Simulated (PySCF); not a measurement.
# C₅H₆ClFO: magnetic properties

Aim: compute the magnetic properties of C₅H₆ClFO (`COC[C@@]1(Cl)C=C1F`).

Programs: PySCF 2.14.0, with routines of our own; each step states its level. All values are computed. Atoms count from 0.

## 1. The starting structure

14 atoms, charge 0, multiplicity 1; geometry from: GFN2-xTB.

## 2. Magnetic properties: GIAO B97-2/pcSseg-1

What the job is given:

```
{"job": {"kind": "mag", "xc": "B97-2", "basis": "pcSseg-1", "isotopologues": 2}, "charge": 0, "multiplicity": 1}
C     -1.745413    -0.734182     0.300157
O     -1.070090    -0.187971    -0.809061
C     -0.320533     0.965575    -0.537543
C      1.070828     0.640469    -0.009435
Cl     2.035383     2.145117     0.144644
C      1.384922    -0.493258     0.927924
C      1.771376    -0.618358    -0.312182
F      2.384236    -1.319437    -1.230377
H     -2.390078     0.014264     0.775267
H     -1.051368    -1.133252     1.046858
H     -2.357149    -1.544713    -0.090486
H     -0.839526     1.622237     0.175091
H     -0.217673     1.495688    -1.489871
H      1.344406    -0.852652     1.926923
```

With the program's defaults for keys left out, this is: GIAO B97-2/pcSseg-1 magnetisability, rotational g tensor and spin-rotation constants, non-relativistic, gas phase.

The run is started by

```bash
$ OMP_NUM_THREADS=1 python excited_run.py task.json out
```

The driver reads the jobs from task.json and runs them one after another.

Log:

```text
coarse grid: 12952 points
cycle   1  E = -829.0035302550  dE =  1.284e+00  |g| = 6.867e-01  |ddm| = 3.457e+00
cycle   2  E = -828.9023438348  dE =  1.012e-01  |g| = 1.022e+00  |ddm| = 1.526e+00
cycle   3  E = -829.0899239225  dE = -1.876e-01  |g| = 1.022e-01  |ddm| = 1.028e+00
cycle   4  E = -829.0920150532  dE = -2.091e-03  |g| = 2.881e-02  |ddm| = 1.288e-01
cycle   5  E = -829.0921753081  dE = -1.603e-04  |g| = 1.107e-02  |ddm| = 4.133e-02
cycle   6  E = -829.0922013631  dE = -2.606e-05  |g| = 3.618e-03  |ddm| = 1.359e-02
cycle   7  E = -829.0922038809  dE = -2.518e-06  |g| = 1.247e-03  |ddm| = 3.912e-03
final grid: 122832 points
cycle   8  E = -829.1409871615  dE = -5.364e-05  |g| = 1.232e-02  |ddm| = 4.313e-02
cycle   9  E = -829.1409485068  dE =  3.865e-05  |g| = 1.890e-02  |ddm| = 2.349e-02
cycle  10  E = -829.1410089971  dE = -6.049e-05  |g| = 1.960e-03  |ddm| = 1.611e-02
cycle  11  E = -829.1410097273  dE = -7.302e-07  |g| = 7.258e-04  |ddm| = 2.059e-03
cycle  12  E = -829.1410098414  dE = -1.141e-07  |g| = 1.367e-04  |ddm| = 6.826e-04
cycle  13  E = -829.1410098454  dE = -4.020e-09  |g| = 2.614e-05  |ddm| = 1.647e-04
cycle  14  E = -829.1410098455  dE = -1.139e-10  |g| = 1.257e-05  |ddm| = 3.450e-05
converged SCF energy = -829.1410098455

Magnetisability tensor (1e-30 J/T^2)
    -1281.17     -154.83       -4.19
     -154.83    -1270.72       18.80
       -4.19       18.80    -1208.11
isotropic -1253.33   principal values   -1431.32  -1210.66  -1118.02
isotropic susceptibility -75.477 1e-6 cm^3/mol

Inertial axes            a          b          c
rot. const./GHz      2.0500     1.3425     0.9687
chi total           -84.950    -68.295    -73.188
chi diamagnetic    -641.150   -966.191  -1259.556
chi paramagnetic    556.200    897.896   1186.369
quadrupole/D A       -2.233     -1.553      3.786
g nuclear            0.5284     0.5508     0.5295
g electronic        -0.5357    -0.5663    -0.5399
g total             -0.0072    -0.0155    -0.0104

Spin-rotation constants (kHz, H = +C I.J)
atom  isotope        aa         bb         cc
  4   35Cl        0.236      0.383      0.355
  7    19F       -0.368      1.857      1.552
  8     1H       -0.200      0.053     -0.108
  9     1H       -0.146     -0.099     -0.015
 10     1H        0.034     -0.099     -0.098
 11     1H       -0.220      0.036     -0.082
 12     1H       -0.207     -0.132      0.051
 13     1H       -0.239     -0.147      0.076
  0    13C*       0.415      0.301      0.179
  1    17O*      -0.163     -0.076     -0.095
  2    13C*       0.370      0.322      0.255
  3    13C*       0.241      0.356      0.247
  5    13C*       0.261      0.446      0.276
  6    13C*       0.534      0.750      0.248
* in the singly substituted isotopologue

Isotopologues: g along a, b, c
2H    at 8,9,10,11,12,1    -0.0073    -0.0139    -0.0098
13C   at 0                 -0.0073    -0.0151    -0.0103
```

It took 17 s on 1 thread of AMD EPYC 9R45, shared host; peak memory 0.78 GiB.

From this job:

```tsv
quantity	value
magnetisability	-1253·10⁻³⁰ J/T²
molar susceptibility	-75.5·10⁻⁶ cm³/mol
rotational g (a, b, c)	-0.0072, -0.0155, -0.0104
```

The fields below are evaluated on a grid from the run's orbitals.

Frontier orbitals at B97-2/pcSseg-1, with the share of their density that lies nearest to each atom:

```tsv
orbital	energy (eV)	lies on
HOMO	-7.36	O1 39 %; C5, C6 about 9 % each; Cl4 8 %
LUMO	-0.16	C5, C6 about 33 % each; H13 12 %; F7 7 %
```

ELF in a plane through or near 5 of the atoms.

Values, 10 rows by 14 columns:
```
0.00 0.00 0.00 0.00 0.00 0.00 0.00 0.00 0.00 0.00 0.00 0.00 0.00 0.00
0.00 0.00 0.01 0.08 0.13 0.03 0.00 0.00 0.00 0.00 0.00 0.00 0.00 0.00
0.00 0.01 0.26 0.69 0.81 0.49 0.01 0.30 0.49 0.03 0.00 0.00 0.00 0.00
0.00 0.10 0.78 0.55 0.31 0.58 0.19 0.99 0.99 0.05 0.04 0.02 0.00 0.00
0.00 0.08 0.71 0.83 0.74 0.56 0.71 0.46 0.09 0.49 1.00 0.93 0.02 0.00
0.00 0.00 0.03 0.04 0.16 0.83 0.70 0.02 0.25 0.68 0.95 0.56 0.01 0.00
0.00 0.00 0.03 0.47 0.76 0.18 0.67 0.06 0.99 0.99 0.11 0.02 0.00 0.00
0.00 0.00 0.00 0.16 0.25 0.55 0.56 0.02 0.59 0.87 0.02 0.00 0.00 0.00
0.00 0.00 0.00 0.00 0.00 0.01 0.02 0.00 0.00 0.00 0.00 0.00 0.00 0.00
0.00 0.00 0.00 0.00 0.00 0.00 0.00 0.00 0.00 0.00 0.00 0.00 0.00 0.00
```
The map spans 10.4 Å across and 9.2 Å up, centred on the molecule. Atoms in the plane (x, y in Å): Cl4 (-2.4, 1.5), C5 (-1.2, -1.1), H8 (2.4, 0.2), H9 (1.3, -1.2), H11 (0.5, 1.6).

log10 of the density (e/Å³) in the same plane.

Values, 10 rows by 14 columns:
```
-4.0 -4.0 -4.0 -4.0 -4.0 -4.0 -4.0 -4.0 -4.0 -4.0 -4.0 -4.0 -4.0 -4.0
-4.0 -4.0 -2.8 -2.3 -2.2 -2.5 -3.0 -3.0 -3.2 -3.7 -4.0 -4.0 -4.0 -4.0
-4.0 -2.8 -1.6 -0.9 -0.7 -1.3 -1.8 -1.5 -1.7 -2.5 -3.5 -4.0 -4.0 -4.0
-3.6 -2.2 -0.7  0.3  0.6 -0.4 -0.7  0.1 -0.3 -1.6 -2.2 -2.7 -3.5 -4.0
-3.8 -2.4 -1.0 -0.2  0.0  0.1 -0.2 -0.4 -0.9 -0.7 -0.3 -1.4 -2.6 -3.9
-4.0 -3.2 -2.0 -1.4 -0.7  0.1 -0.3 -1.3 -0.8 -0.1 -0.1 -1.3 -2.5 -3.8
-4.0 -4.0 -2.5 -1.5 -0.4  0.6 -0.1 -1.1 -0.3 -0.1 -1.2 -2.1 -3.0 -4.0
-4.0 -4.0 -3.0 -2.1 -1.3 -0.6 -0.9 -1.7 -1.4 -1.4 -2.2 -2.9 -3.8 -4.0
-4.0 -4.0 -4.0 -3.3 -2.7 -2.4 -2.5 -2.9 -3.2 -3.2 -3.6 -4.0 -4.0 -4.0
-4.0 -4.0 -4.0 -4.0 -4.0 -4.0 -4.0 -4.0 -4.0 -4.0 -4.0 -4.0 -4.0 -4.0
```
The map spans 10.4 Å across and 9.2 Å up, centred on the molecule. Atoms in the plane (x, y in Å): Cl4 (-2.4, 1.5), C5 (-1.2, -1.1), H8 (2.4, 0.2), H9 (1.3, -1.2), H11 (0.5, 1.6).

On the surface of density 0.002 e/bohr³ the electrostatic potential runs from -1.24 V near O1 to 1.48 V near H13.

## 3. Magnetic properties: common gauge origin HF/MINI

Settings changed since step 2:

```diff
@@ -1,2 +1,2 @@
-{"job": {"kind": "mag", "xc": "B97-2", "basis": "pcSseg-1", "isotopologues": 2}, "charge": 0, "multiplicity": 1}
+{"job": {"kind": "mag", "xc": "HF", "basis": "MINI", "gauge": [0, 0, 0]}, "charge": 0, "multiplicity": 1}
 C     -1.745413    -0.734182     0.300157
```

Method: common gauge origin HF/MINI magnetisability, rotational g tensor and spin-rotation constants, non-relativistic, gas phase.

Log:

```text
final grid: 122832 points
cycle   1  E = -821.3212398399  dE =  2.176e+00  |g| = 6.167e-01  |ddm| = 5.735e+00
cycle   2  E = -821.4639319163  dE = -1.427e-01  |g| = 2.308e-01  |ddm| = 1.423e+00
cycle   3  E = -821.4818514758  dE = -1.792e-02  |g| = 5.017e-02  |ddm| = 4.352e-01
cycle   4  E = -821.4835448013  dE = -1.693e-03  |g| = 1.251e-02  |ddm| = 1.749e-01
cycle   5  E = -821.4836330787  dE = -8.828e-05  |g| = 3.303e-03  |ddm| = 3.509e-02
cycle   6  E = -821.4836425530  dE = -9.474e-06  |g| = 8.249e-04  |ddm| = 1.266e-02
cycle   7  E = -821.4836432552  dE = -7.022e-07  |g| = 3.966e-04  |ddm| = 3.159e-03
cycle   8  E = -821.4836433523  dE = -9.709e-08  |g| = 1.329e-04  |ddm| = 1.098e-03
cycle   9  E = -821.4836433765  dE = -2.424e-08  |g| = 4.725e-05  |ddm| = 6.647e-04
cycle  10  E = -821.4836433786  dE = -2.119e-09  |g| = 1.231e-05  |ddm| = 1.994e-04
cycle  11  E = -821.4836433788  dE = -1.598e-10  |g| = 2.939e-06  |ddm| = 5.800e-05
converged SCF energy = -821.4836433788

Magnetisability tensor (1e-30 J/T^2)
   -10864.80     2016.96     -113.77
     2016.96   -12833.80     1184.95
     -113.77     1184.95   -18617.71
isotropic -14105.44   principal values  -18884.97 -13858.55  -9572.79
isotropic susceptibility -849.449 1e-6 cm^3/mol

Inertial axes            a          b          c
rot. const./GHz      2.0500     1.3425     0.9687
chi total          -577.339   -833.830  -1137.179
chi diamagnetic    -653.665   -979.248  -1272.733
chi paramagnetic     76.326    145.418    135.554
quadrupole/D A       -2.915     -1.313      4.228
g nuclear            0.5284     0.5508     0.5295
g electronic        -0.0735    -0.0917    -0.0617
g total              0.4549     0.4591     0.4678

Spin-rotation constants (kHz, H = +C I.J)
atom  isotope        aa         bb         cc
  4   35Cl        0.085      0.222      0.179
  7    19F       -2.034      1.863      0.780
  8     1H       -0.043      0.176      0.169
  9     1H       -0.628     -0.764     -0.765
 10     1H       -0.598      1.095      0.738
 11     1H        0.041     -1.078     -0.431
 12     1H        0.004     -0.861     -0.752
 13     1H        0.240      0.115     -0.404
  0    13C*       0.197      0.262      0.192
  1    17O*      -0.186     -0.389     -0.039
  2    13C*       0.234     -0.143     -0.114
  3    13C*      -0.322     -0.130     -0.260
  5    13C*       0.041      0.379      0.029
  6    13C*      -0.378      0.339     -0.133
* in the singly substituted isotopologue
```

It took 0.45 s on 1 thread of AMD EPYC 9R45, shared host; peak memory 0.46 GiB.

A normal end doesn't make this result sound: a common gauge origin replaces GIAOs, so the magnetic properties depend on where the origin lies; the basis MINI is minimal.

## 4. Magnetic properties: common gauge origin B3LYP/ANO-RCC-VDZP

Settings changed since step 3:

```diff
@@ -1,2 +1,2 @@
-{"job": {"kind": "mag", "xc": "HF", "basis": "MINI", "gauge": [0, 0, 0]}, "charge": 0, "multiplicity": 1}
+{"job": {"kind": "mag", "xc": "B3LYP", "basis": "ANO-RCC-VDZP", "gauge": [0, 0, 50], "scf": {"max_cycle": 60}}, "charge": 0, "multiplicity": 1}
 C     -1.745413    -0.734182     0.300157
```

Level: common gauge origin B3LYP/ANO-RCC-VDZP magnetisability, rotational g tensor and spin-rotation constants, non-relativistic, gas phase.

Log:

```text
final grid: 122832 points
cycle   1  E = -828.9550128665  dE =  1.316e+00  |g| = 6.866e-01  |ddm| = 5.296e+00
cycle   2  E = -828.8095277754  dE =  1.455e-01  |g| = 1.114e+00  |ddm| = 1.751e+00
cycle   3  E = -829.0486485833  dE = -2.391e-01  |g| = 1.100e-01  |ddm| = 1.161e+00
cycle   4  E = -829.0511844909  dE = -2.536e-03  |g| = 3.271e-02  |ddm| = 1.312e-01
cycle   5  E = -829.0514025580  dE = -2.181e-04  |g| = 1.484e-02  |ddm| = 4.267e-02
cycle   6  E = -829.0514474188  dE = -4.486e-05  |g| = 4.392e-03  |ddm| = 1.633e-02
cycle   7  E = -829.0514516251  dE = -4.206e-06  |g| = 1.561e-03  |ddm| = 5.605e-03
cycle   8  E = -829.0514521990  dE = -5.739e-07  |g| = 2.950e-04  |ddm| = 1.687e-03
cycle   9  E = -829.0514522161  dE = -1.716e-08  |g| = 1.164e-04  |ddm| = 3.580e-04
cycle  10  E = -829.0514522188  dE = -2.698e-09  |g| = 3.200e-05  |ddm| = 1.286e-04
cycle  11  E = -829.0514522191  dE = -2.124e-10  |g| = 9.758e-06  |ddm| = 3.534e-05
converged SCF energy = -829.0514522191

Magnetisability tensor (1e-30 J/T^2)
 -4082215.80   -65456.27   -32331.30
   -65456.27 -4208628.01   -35132.92
   -32331.30   -35132.92    -8052.60
isotropic -2766298.80   principal values -4236892.30-4054493.30  -7510.80
isotropic susceptibility -166590.410 1e-6 cm^3/mol

Inertial axes            a          b          c
rot. const./GHz      2.0500     1.3425     0.9687
chi total       -250783.281-234647.643 -14340.307
chi diamagnetic    -641.987   -966.729  -1260.448
chi paramagnetic-250141.295-233680.914 -13079.859
quadrupole/D A       -2.095     -1.922      4.017
g nuclear            0.5284     0.5508     0.5295
g electronic       240.9052   147.3870     5.9523
g total            241.4337   147.9378     6.4818

Spin-rotation constants (kHz, H = +C I.J)
atom  isotope        aa         bb         cc
  4   35Cl       -0.399      1.114     -0.071
  7    19F        3.978      5.686      2.651
  8     1H      -11.201     -4.022     -1.446
  9     1H      -15.839    -10.832      0.475
 10     1H        0.663      0.584      1.200
 11     1H       -9.996     -2.683     -2.602
 12     1H       20.713     14.670     -1.191
 13     1H      -23.797    -16.262      0.476
  0    13C*      -2.275     -1.123      0.187
  1    17O*      -0.102     -1.129     -0.122
  2    13C*       1.034      1.390     -0.163
  3    13C*       0.207      0.400      0.210
  5    13C*      -4.820     -2.738      0.406
  6    13C*      -0.281      0.020      0.306
* in the singly substituted isotopologue
```

Wall time 9.5 s (1 thread of AMD EPYC 9R45, shared host); peak memory 0.69 GiB.

It converged, yet the result is unsound: a common gauge origin replaces GIAOs, so the magnetic properties depend on where the origin lies.

## 5. Summary of results

| quantity | value |
| --- | --- |
| magnetisability (step 2, GIAO B97-2/pcSseg-1) | -1253·10⁻³⁰ J/T² |
| molar susceptibility (step 2, GIAO B97-2/pcSseg-1) | -75.5·10⁻⁶ cm³/mol |
| rotational g (a, b, c) (step 2, GIAO B97-2/pcSseg-1) | -0.0072, -0.0155, -0.0104 |
| surface potential, least and greatest | -1.24 V and 1.48 V |
| runs | 0 failed, 2 ended on unsound input |

The values above hold for this geometry and these levels alone. Vibrational averaging and real surroundings are missing from these values.
